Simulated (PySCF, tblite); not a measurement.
# C₆H₈N₂S: a rotation path, then NMR shifts on frames

Aim: move C₆H₈N₂S (`CSc1ccc(N)cn1`) away from its starting geometry and see how NMR shifts follow the geometry.

Computed with tblite 0.8.0 and PySCF 2.14.0, with density-fitted response routines of our own, on a single molecule in the gas phase. Atoms are numbered from 0 throughout.

### Step 1. Starting geometry

17 atoms, charge 0, multiplicity 1; geometry from: GFN2-xTB.

Bonds of the start (Å): C0–S1 1.81, S1–C2 1.76, C2–C3 1.39, C3–C4 1.38, C4–C5 1.40, C5–N6 1.38, C5–C7 1.40, C7–N8 1.32, N8–C2 1.32, C0–H9 1.09, C0–H10 1.09, C0–H11 1.09, C3–H12 1.08, C4–H13 1.08, N6–H14 1.01, N6–H15 1.01, C7–H16 1.08.

### Step 2. The rotation path with GFN2-xTB

Job settings and geometry (Å):

```
{"job": {"kind": "neb", "xc": "GFN2-xTB", "basis": "xTB", "atoms": [8, 2, 1, 0], "turn": 120}, "charge": 0, "multiplicity": 1}
C      2.944906     0.872069    -1.110950
S      2.615011    -0.682828    -0.241339
C      0.909037    -0.465666     0.138620
C      0.222519    -1.475322     0.813349
C     -1.110039    -1.279612     1.097324
C     -1.730907    -0.086581     0.705505
N     -3.079836     0.119300     0.900250
C     -0.938793     0.849512     0.039313
N      0.338693     0.665846    -0.235035
H      2.287957     0.938237    -1.971968
H      2.761229     1.699960    -0.434076
H      3.985611     0.842900    -1.416624
H      0.737343    -2.378404     1.099075
H     -1.680081    -2.037056     1.617144
H     -3.395633     1.074494     0.858372
H     -3.519878    -0.438626     1.614349
H     -1.354135     1.793805    -0.289941
```

Method: GFN2-xTB climbing-image nudged elastic band, gas phase.

The run is started by

```console
$ OMP_NUM_THREADS=1 python probes_run.py task.json out
```

The driver reads the jobs from task.json and runs them one after another.

What it wrote:

```text
image   E - E0 / eV
  0       0.0000
  1       0.0285
  2       0.1007
  3       0.1797
  4       0.2242
  5       0.2254
  6       0.2133
  7       0.1883
  8       0.1718
```

The final band, with the dihedral N8–C2–S1–C0:

| image | dihedral (°) | energy (eV) | energy (kcal/mol) |
| --- | --- | --- | --- |
| 0 | -1 | 0.000 | 0.0 |
| 1 | 20 | 0.029 | 0.7 |
| 2 | 44 | 0.101 | 2.3 |
| 3 | 68 | 0.180 | 4.1 |
| 4 | 91 | 0.224 | 5.2 |
| 5 | 114 | 0.225 | 5.2 |
| 6 | 138 | 0.213 | 4.9 |
| 7 | 160 | 0.188 | 4.3 |
| 8 | 182 | 0.172 | 4.0 |

### Step 3. Shielding tensors: image 0, PBE0/pcSseg-1

Job settings and geometry (Å):

```
{"job": {"kind": "nmr", "xc": "PBE0", "basis": "pcSseg-1", "pop": false}, "charge": 0, "multiplicity": 1}
C      2.944900     0.872100    -1.111000
S      2.615000    -0.682800    -0.241300
C      0.909000    -0.465700     0.138600
C      0.222500    -1.475300     0.813300
C     -1.110000    -1.279600     1.097300
C     -1.730900    -0.086600     0.705500
N     -3.079800     0.119300     0.900200
C     -0.938800     0.849500     0.039300
N      0.338700     0.665800    -0.235000
H      2.288000     0.938200    -1.972000
H      2.761200     1.700000    -0.434100
H      3.985600     0.842900    -1.416600
H      0.737300    -2.378400     1.099100
H     -1.680100    -2.037100     1.617100
H     -3.395600     1.074500     0.858400
H     -3.519900    -0.438600     1.614300
H     -1.354100     1.793800    -0.289900
```

Level: GIAO PBE0/pcSseg-1 NMR shielding, non-relativistic, gas phase.

What it wrote:

```text
coarse grid: 15224 points
cycle   1  E = -740.4536379256  dE =  1.595e+00  |g| = 4.061e-01  |ddm| = 4.111e+00
cycle   2  E = -740.4513631106  dE =  2.275e-03  |g| = 4.543e-01  |ddm| = 9.650e-01
cycle   3  E = -740.4944500770  dE = -4.309e-02  |g| = 9.407e-02  |ddm| = 4.900e-01
cycle   4  E = -740.4960396346  dE = -1.590e-03  |g| = 4.108e-02  |ddm| = 1.210e-01
cycle   5  E = -740.4963904617  dE = -3.508e-04  |g| = 1.441e-02  |ddm| = 5.685e-02
cycle   6  E = -740.4964460677  dE = -5.561e-05  |g| = 3.186e-03  |ddm| = 1.883e-02
cycle   7  E = -740.4964483912  dE = -2.324e-06  |g| = 9.944e-04  |ddm| = 3.814e-03
final grid: 143960 points
cycle   8  E = -740.5480677061  dE = -3.422e-05  |g| = 1.063e-02  |ddm| = 4.334e-02
cycle   9  E = -740.5480487616  dE =  1.894e-05  |g| = 1.377e-02  |ddm| = 2.544e-02
cycle  10  E = -740.5480944959  dE = -4.573e-05  |g| = 2.061e-03  |ddm| = 1.605e-02
cycle  11  E = -740.5480955173  dE = -1.021e-06  |g| = 4.112e-04  |ddm| = 2.523e-03
cycle  12  E = -740.5480955578  dE = -4.052e-08  |g| = 1.156e-04  |ddm| = 5.602e-04
cycle  13  E = -740.5480955607  dE = -2.906e-09  |g| = 4.072e-05  |ddm| = 1.472e-04
cycle  14  E = -740.5480955611  dE = -4.097e-10  |g| = 1.372e-05  |ddm| = 5.387e-05
converged SCF energy = -740.5480955611

GIAO shielding tensors (ppm)
atom      isotropic    diamagn.    paramagn.     s11        s22        s33       span
  0 C      167.341     249.383     -82.042    159.683    164.436    177.905     18.221
  1 S      473.072    1056.404    -583.332    279.136    386.791    753.289    474.153
  2 C       31.789     258.124    -226.335    -49.559     16.578    128.347    177.906
  3 C       61.071     254.776    -193.705    -44.522     60.629    167.105    211.626
  4 C       61.800     252.262    -190.462    -28.891     48.264    166.027    194.918
  5 C       43.670     259.028    -215.358    -46.247     20.159    157.098    203.346
  6 N      201.052     315.142    -114.089    170.926    175.326    256.905     85.978
  7 C       47.786     249.285    -201.499    -39.488     50.334    132.511    172.000
  8 N      -71.038     333.351    -404.389   -351.423   -150.555    288.864    640.287
  9 H       29.009      30.466      -1.457     24.158     26.608     36.260     12.102
 10 H       28.998      30.194      -1.196     24.091     26.560     36.344     12.253
 11 H       29.780      27.270       2.509     24.804     26.991     37.544     12.739
 12 H       24.552      31.488      -6.936     20.622     23.578     29.455      8.833
 13 H       24.803      31.455      -6.652     21.226     24.745     28.438      7.211
 14 H       28.477      30.857      -2.380     21.502     27.212     36.717     15.215
 15 H       28.642      30.109      -1.468     21.630     27.605     36.690     15.060
 16 H       23.596      32.476      -8.880     18.995     23.509     28.283      9.288
```

It took 33 s on 1 thread of Intel Xeon at 2.80GHz, shared host; peak memory 0.89 GiB.

The references, computed at this level on geometries of the same kind, shield at (ppm): ¹H TMS 31.72, ¹³C TMS 186.9, ¹⁵N NH3 267.7, ³³S CS2 504. Their shielding less the atom's gives the shift. The references are single molecules in the gas phase, so shifts against H2O, NH3, PH3, H3PO4 or CFCl3 are not on the usual liquid scales and can be off by tens of ppm. Each atom is listed at this fixed geometry, with no averaging over motion; a spectrum would average atoms that exchange fast.

| atoms | environment | σ (ppm) | δ (ppm) |
| --- | --- | --- | --- |
| C2 | aromatic carbon bearing sulfur | 31.8 | 155.1 |
| C5 | aromatic carbon bearing nitrogen | 43.7 | 143.3 |
| C7 | aromatic CH next to a ring nitrogen | 47.8 | 139.1 |
| C3 | aromatic CH | 61.1 | 125.9 |
| C4 | aromatic CH | 61.8 | 125.1 |
| C0 | methyl carbon bonded to S | 167.3 | 19.6 |
| H16 | hydrogen on an aromatic CH next to a ring nitrogen | 23.60 | 8.12 |
| H12 | hydrogen on an aromatic CH | 24.55 | 7.17 |
| H13 | hydrogen on an aromatic CH | 24.80 | 6.91 |
| H14 | hydrogen on an aniline-type nitrogen | 28.48 | 3.24 |
| H15 | hydrogen on an aniline-type nitrogen | 28.64 | 3.08 |
| H10 | hydrogen on a methyl carbon bonded to S | 29.00 | 2.72 |
| H9 | hydrogen on a methyl carbon bonded to S | 29.01 | 2.71 |
| H11 | hydrogen on a methyl carbon bonded to S | 29.78 | 1.94 |
| S1 | sulfide sulfur | 473 | 31 |
| N8 | pyridine-type ring nitrogen | -71.0 | 338.8 |
| N6 | aniline-type nitrogen | 201.1 | 66.7 |

Ring of atoms C2, C3, C4, C5, C7, N8: NICS(0) -6.6, NICS(1) -9.5, NICS(1)zz -22.6 ppm (means of both faces).

### Step 4. NMR shieldings: image 2, PBE0/pcSseg-1

Job settings and geometry (Å):

```
{"job": {"kind": "nmr", "xc": "PBE0", "basis": "pcSseg-1", "pop": false}, "charge": 0, "multiplicity": 1}
C      3.029500     0.878500    -0.859800
S      2.409200    -0.828500    -0.850600
C      0.765300    -0.546900    -0.248000
C      0.250300    -1.401900     0.721500
C     -1.022400    -1.165400     1.193400
C     -1.759200    -0.095200     0.674000
N     -3.056900     0.135100     1.065500
C     -1.137600     0.686500    -0.305600
N      0.085400     0.470600    -0.745800
H      2.381300     1.490900    -1.476300
H      3.049300     1.243000     0.163400
H      4.035300     0.842400    -1.264800
H      0.854300    -2.212000     1.096800
H     -1.449600    -1.790400     1.964900
H     -3.442200     1.041900     0.860700
H     -3.342500    -0.262800     1.945300
H     -1.656500     1.526200    -0.751300
```

Level: GIAO PBE0/pcSseg-1 NMR shielding, non-relativistic, gas phase.

What it wrote:

```text
coarse grid: 15224 points
cycle   1  E = -740.4511243291  dE =  1.583e+00  |g| = 4.003e-01  |ddm| = 4.103e+00
cycle   2  E = -740.4513490268  dE = -2.247e-04  |g| = 4.392e-01  |ddm| = 1.004e+00
cycle   3  E = -740.4919077670  dE = -4.056e-02  |g| = 9.294e-02  |ddm| = 4.862e-01
cycle   4  E = -740.4934243600  dE = -1.517e-03  |g| = 4.017e-02  |ddm| = 1.087e-01
cycle   5  E = -740.4937476402  dE = -3.233e-04  |g| = 1.434e-02  |ddm| = 5.741e-02
cycle   6  E = -740.4938030764  dE = -5.544e-05  |g| = 3.252e-03  |ddm| = 2.060e-02
cycle   7  E = -740.4938055205  dE = -2.444e-06  |g| = 1.003e-03  |ddm| = 4.294e-03
final grid: 143960 points
cycle   8  E = -740.5455748735  dE = -3.416e-05  |g| = 1.030e-02  |ddm| = 4.198e-02
cycle   9  E = -740.5455609050  dE =  1.397e-05  |g| = 1.282e-02  |ddm| = 2.442e-02
cycle  10  E = -740.5456002231  dE = -3.932e-05  |g| = 1.666e-03  |ddm| = 1.462e-02
cycle  11  E = -740.5456008654  dE = -6.422e-07  |g| = 4.129e-04  |ddm| = 2.151e-03
cycle  12  E = -740.5456009064  dE = -4.101e-08  |g| = 1.085e-04  |ddm| = 5.765e-04
cycle  13  E = -740.5456009091  dE = -2.682e-09  |g| = 3.869e-05  |ddm| = 1.541e-04
cycle  14  E = -740.5456009094  dE = -3.538e-10  |g| = 1.402e-05  |ddm| = 5.432e-05
converged SCF energy = -740.5456009094

GIAO shielding tensors (ppm)
atom      isotropic    diamagn.    paramagn.     s11        s22        s33       span
  0 C      164.837     249.966     -85.129    146.869    161.929    185.712     38.843
  1 S      481.856    1056.236    -574.380    301.280    398.284    746.004    444.724
  2 C       32.284     256.671    -224.387    -51.969     24.489    124.333    176.302
  3 C       54.921     255.593    -200.672    -51.934     56.529    160.168    212.102
  4 C       62.660     252.714    -190.054    -26.142     48.728    165.395    191.537
  5 C       42.037     259.259    -217.222    -47.885     16.177    157.820    205.705
  6 N      198.619     315.258    -116.639    167.815    173.684    254.358     86.543
  7 C       47.516     249.805    -202.289    -39.456     49.499    132.505    171.961
  8 N      -86.700     332.220    -418.920   -382.805   -165.052    287.758    670.562
  9 H       28.316      30.286      -1.969     22.609     27.446     34.894     12.285
 10 H       29.405      30.155      -0.749     24.366     27.665     36.185     11.819
 11 H       29.840      27.777       2.064     25.170     26.616     37.735     12.566
 12 H       24.304      31.889      -7.585     20.537     23.177     29.197      8.660
 13 H       24.876      31.770      -6.893     21.309     24.801     28.520      7.212
 14 H       28.351      30.917      -2.566     21.465     26.971     36.616     15.151
 15 H       28.497      30.304      -1.807     21.645     27.467     36.380     14.735
 16 H       23.564      32.177      -8.613     19.176     23.548     27.967      8.792
```

It took 31 s on 1 thread of Intel Xeon at 2.80GHz, shared host; peak memory 0.91 GiB.

Key values: δ C2 154.6, C5 144.9, C7 139.4, C3 132.0, H16 8.15, H12 7.41 ppm.

(Part 1 of 2 ends here.)
